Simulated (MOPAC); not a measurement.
**CH6BClN2Si (SMILES NB/N=C/[SiH2]Cl): AM1 (COSMO acetonitrile)**

What is the energy change on altering one bond length of CH6BClN2Si at AM1 (COSMO acetonitrile)? 

The calculation is run with MOPAC 23.2.5.

7 further runs of the same task are left out: 2 that didn't finish, 5 set aside as unsound or not needed.

### Step 1. The molecule

The species is CH6BClN2Si (12 atoms), meant as a singlet with charge 0. As SMILES, `NB/N=C/[SiH2]Cl`. Geometry: a rough force-field guess. This is one conformer, not always the lowest.

Bond lengths: N1–B2 1.549 Å, B2–N3 1.492 Å, N3–C4 1.352 Å, C4–Si5 1.776 Å, Si5–Cl6 2.118 Å, N1–H7 1.070 Å, N1–H8 1.011 Å, B2–H9 1.194 Å, C4–H10 1.122 Å, Si5–H11 1.458 Å, Si5–H12 1.444 Å. Some angles: N1–B2–N3 119.4°, B2–N3–C4 126.1°, N3–C4–Si5 122.7°, C4–Si5–Cl6 108.2°, N1–B2–H9 122.1°, N3–B2–H9 118.5°, B2–N1–H7 102.5°, B2–N1–H8 105.6°, N3–C4–H10 115.0°, Si5–C4–H10 122.2°.

### Step 2. The charge distribution at AM1 (COSMO acetonitrile)

mol.mop reads:

```
AM1 1SCF PI SUPER EPS=35.7 AUX(PRECISION=6) THREADS=1
properties of CH6BClN2Si

N     0.000000  0    0.000000  0    0.000000  0   0   0   0
B     1.549413  1    0.000000  0    0.000000  0   1   0   0
N     1.491959  1  119.380430  1    0.000000  0   2   1   0
C     1.352346  1  126.096630  1   -1.886670  1   3   2   1
Si    1.775685  1  122.692830  1  179.767340  1   4   3   2
Cl    2.118238  1  108.172110  1   63.291440  1   5   4   3
H     1.069602  1  102.467760  1 -177.949990  1   1   2   3
H     1.010921  1  107.626730  1  111.091630  1   1   7   2
H     1.193699  1  118.524840  1  177.130520  1   2   3   4
H     1.121548  1  114.987690  1    3.012710  1   4   3   2
H     1.458143  1  108.607900  1   -2.030480  1   5   4  10
H     1.444001  1  111.571620  1 -122.906930  1   5  11   4
```

Launch:

```console
$ mopac mol.mop
```

mol.out:

```text
MOPAC v23.2.5
AM1 CALCULATION RESULTS
[...]
           Empirical Formula: C H6 N2 B Si Cl  =    12 atoms
      MOLECULAR POINT GROUP   :   C1
[...]
     SCF FIELD WAS ACHIEVED
[...]
          FINAL HEAT OF FORMATION =        -44.09815 KCAL/MOL =    -184.50667 KJ/MOL
          VAN DER WAALS AREA      =        159.81 SQUARE ANGSTROMS
          DIELECTRIC ENERGY       =         -0.41419 EV
          COSMO AREA              =        159.81 SQUARE ANGSTROMS
          COSMO VOLUME            =        152.85 CUBIC ANGSTROMS
          IONIZATION POTENTIAL    =         10.030290 EV
          HOMO LUMO ENERGIES (EV) =        -10.030 -0.856
          NO. OF FILLED LEVELS    =         17
          MOLECULAR WEIGHT        =        120.4203         POINT GROUP:  C1
[...]
                             CARTESIAN COORDINATES
   1    N        0.000000000     0.000000000     0.000000000
   2    B        1.549413000     0.000000000     0.000000000
   3    N        2.281377265     1.300065373     0.000000000
   4    C        1.720592039     2.530132605    -0.035975530
   5   Si        2.681849238     4.023099747    -0.026439942
   6   Cl        3.857682060     4.063001519    -1.787904460
   7    H       -0.230916615    -1.043709844     0.037359281
   8    H       -0.272445497     0.341359003    -0.911706505
   9    H        2.183515493    -1.011191234    -0.017989400
  10    H        0.599289786     2.540415106    -0.014869969
  11    H        1.771909762     5.162428127    -0.037485413
  12    H        3.570590976     4.064462045     1.110910563
[...]
              NET ATOMIC CHARGES AND DIPOLE CONTRIBUTIONS
  ATOM NO.   TYPE          CHARGE      No. of ELECS.   s-Pop       p-Pop
    1          N          -0.447489        5.4475     1.65077     3.79672
    2          B           0.250421        2.7496     1.24647     1.50311
    3          N          -0.325040        5.3250     1.72865     3.59639
    4          C          -0.321838        4.3218     1.35004     2.97180
    5         Si           1.121949        2.8781     0.81094     2.06711
    6         Cl          -0.369750        7.3697     1.98103     5.38872
    7          H           0.156272        0.8437     0.84373
    8          H           0.176096        0.8239     0.82390
    9          H           0.021516        0.9785     0.97848
   10          H           0.121392        0.8786     0.87861
   11          H          -0.192663        1.1927     1.19266
   12          H          -0.190866        1.1909     1.19087
 DIPOLE           X         Y         Z       TOTAL
 POINT-CHG.    -1.499     0.902     1.351     2.210
 HYBRID        -1.137    -1.088    -0.924     1.825
 SUM           -2.636    -0.186     0.427     2.677
[...]
 * JOB ENDED NORMALLY *
[...]
```

Wall time 0.04 s (1 thread of Arm Neoverse N1, shared host).

Atomic charges (e):

```csv
atom,program's own
N1,-0.447
B2,+0.250
N3,-0.325
C4,-0.322
Si5,+1.122
Cl6,-0.370
H7,+0.156
H8,+0.176
H9,+0.022
H10,+0.121
H11,-0.193
H12,-0.191
```

### Step 3. The distorted shape at the same level

run.mop reads:

```
AM1 1SCF SUPER CHARGE=0 EPS=35.7 PI AUX(PRECISION=6) THREADS=1
CH6BClN2Si

N     0.000000  0    0.000000  0    0.000000  0   0   0   0
B     1.549413  1    0.000000  0    0.000000  0   1   0   0
N     1.491959  1  119.380430  1    0.000000  0   2   1   0
C     1.352346  1  126.096630  1   -1.886670  1   3   2   1
Si    1.775685  1  122.692830  1  179.767340  1   4   3   2
Cl    2.330001  1  108.172110  1   63.291450  1   5   4   3
H     1.069602  1  102.467760  1 -177.949990  1   1   2   3
H     1.010921  1  107.626730  1  111.091630  1   1   7   2
H     1.193699  1  118.524840  1  177.130520  1   2   3   4
H     1.121548  1  114.987690  1    3.012710  1   4   3   2
H     1.458143  1  108.607900  1   -2.030480  1   5   4  10
H     1.444001  1  111.571620  1 -122.906930  1   5  11   4
```

Launch:

```console
$ mopac run.mop
```

run.out:

```text
MOPAC v23.2.5
AM1 CALCULATION RESULTS
[...]
           Empirical Formula: C H6 N2 B Si Cl  =    12 atoms
      MOLECULAR POINT GROUP   :   C1
[...]
     SCF FIELD WAS ACHIEVED
[...]
          FINAL HEAT OF FORMATION =        -39.36807 KCAL/MOL =    -164.71599 KJ/MOL
          VAN DER WAALS AREA      =        162.30 SQUARE ANGSTROMS
          DIELECTRIC ENERGY       =         -0.48215 EV
          COSMO AREA              =        162.30 SQUARE ANGSTROMS
          COSMO VOLUME            =        155.73 CUBIC ANGSTROMS
          IONIZATION POTENTIAL    =         10.083311 EV
          HOMO LUMO ENERGIES (EV) =        -10.083 -1.115
          NO. OF FILLED LEVELS    =         17
          MOLECULAR WEIGHT        =        120.4203         POINT GROUP:  C1
[...]
                             CARTESIAN COORDINATES
   1    N        0.000000000     0.000000000     0.000000000
   2    B        1.549413000     0.000000000     0.000000000
   3    N        2.281377265     1.300065373     0.000000000
   4    C        1.720592039     2.530132605    -0.035975530
   5   Si        2.681849238     4.023099747    -0.026439942
   6   Cl        3.975231308     4.066990735    -1.964000538
   7    H       -0.230916615    -1.043709844     0.037359281
   8    H       -0.272445497     0.341359003    -0.911706505
   9    H        2.183515493    -1.011191234    -0.017989400
  10    H        0.599289786     2.540415106    -0.014869969
  11    H        1.771909762     5.162428127    -0.037485413
  12    H        3.570590976     4.064462045     1.110910563
[...]
              NET ATOMIC CHARGES AND DIPOLE CONTRIBUTIONS
  ATOM NO.   TYPE          CHARGE      No. of ELECS.   s-Pop       p-Pop
    1          N          -0.447417        5.4474     1.65070     3.79672
    2          B           0.252374        2.7476     1.24640     1.50123
    3          N          -0.319183        5.3192     1.72886     3.59032
    4          C          -0.323275        4.3233     1.34768     2.97560
    5         Si           1.141686        2.8583     0.82513     2.03319
    6         Cl          -0.430192        7.4302     1.98826     5.44193
    7          H           0.157037        0.8430     0.84296
    8          H           0.176614        0.8234     0.82339
    9          H           0.022789        0.9772     0.97721
   10          H           0.126254        0.8737     0.87375
   11          H          -0.179077        1.1791     1.17908
   12          H          -0.177610        1.1776     1.17761
 DIPOLE           X         Y         Z       TOTAL
 POINT-CHG.    -2.171     0.761     2.297     3.251
 HYBRID        -1.086    -1.097    -0.998     1.839
 SUM           -3.258    -0.336     1.299     3.523
[...]
 * JOB ENDED NORMALLY *
[...]
```

Run time: 0.04 s. Hardware: 1 thread of Arm Neoverse N1, shared host.

Atomic charges (e):

```
atom  program's own
  N1         -0.447
  B2         +0.252
  N3         -0.319
  C4         -0.323
 Si5         +1.142
 Cl6         -0.430
  H7         +0.157
  H8         +0.177
  H9         +0.023
 H10         +0.126
 H11         -0.179
 H12         -0.178
```

### Step 4. What came out

At AM1 (COSMO acetonitrile):

| quantity | value |
| --- | --- |
| first shape: dipole moment | 2.68 D |
| first shape: HOMO energy | -10.03 eV |
| first shape: LUMO energy | -0.86 eV |
| first shape: HOMO–LUMO gap | 9.17 eV |
| first shape: heat of formation | -44.1 kcal/mol |
| distorted shape: dipole moment | 3.52 D |
| distorted shape: HOMO energy | -10.08 eV |
| distorted shape: LUMO energy | -1.11 eV |
| distorted shape: HOMO–LUMO gap | 8.97 eV |
| distorted shape: heat of formation | -39.4 kcal/mol |
| energy change with the Si5–Cl6 bond stretched from 2.118 to 2.330 Å | 0.205 eV |

In words: With the Si5–Cl6 bond stretched from 2.118 to 2.330 Å the energy rises by 0.21 eV (4.7 kcal/mol). The first shape isn't relaxed at this level, so the change isn't measured from a minimum.
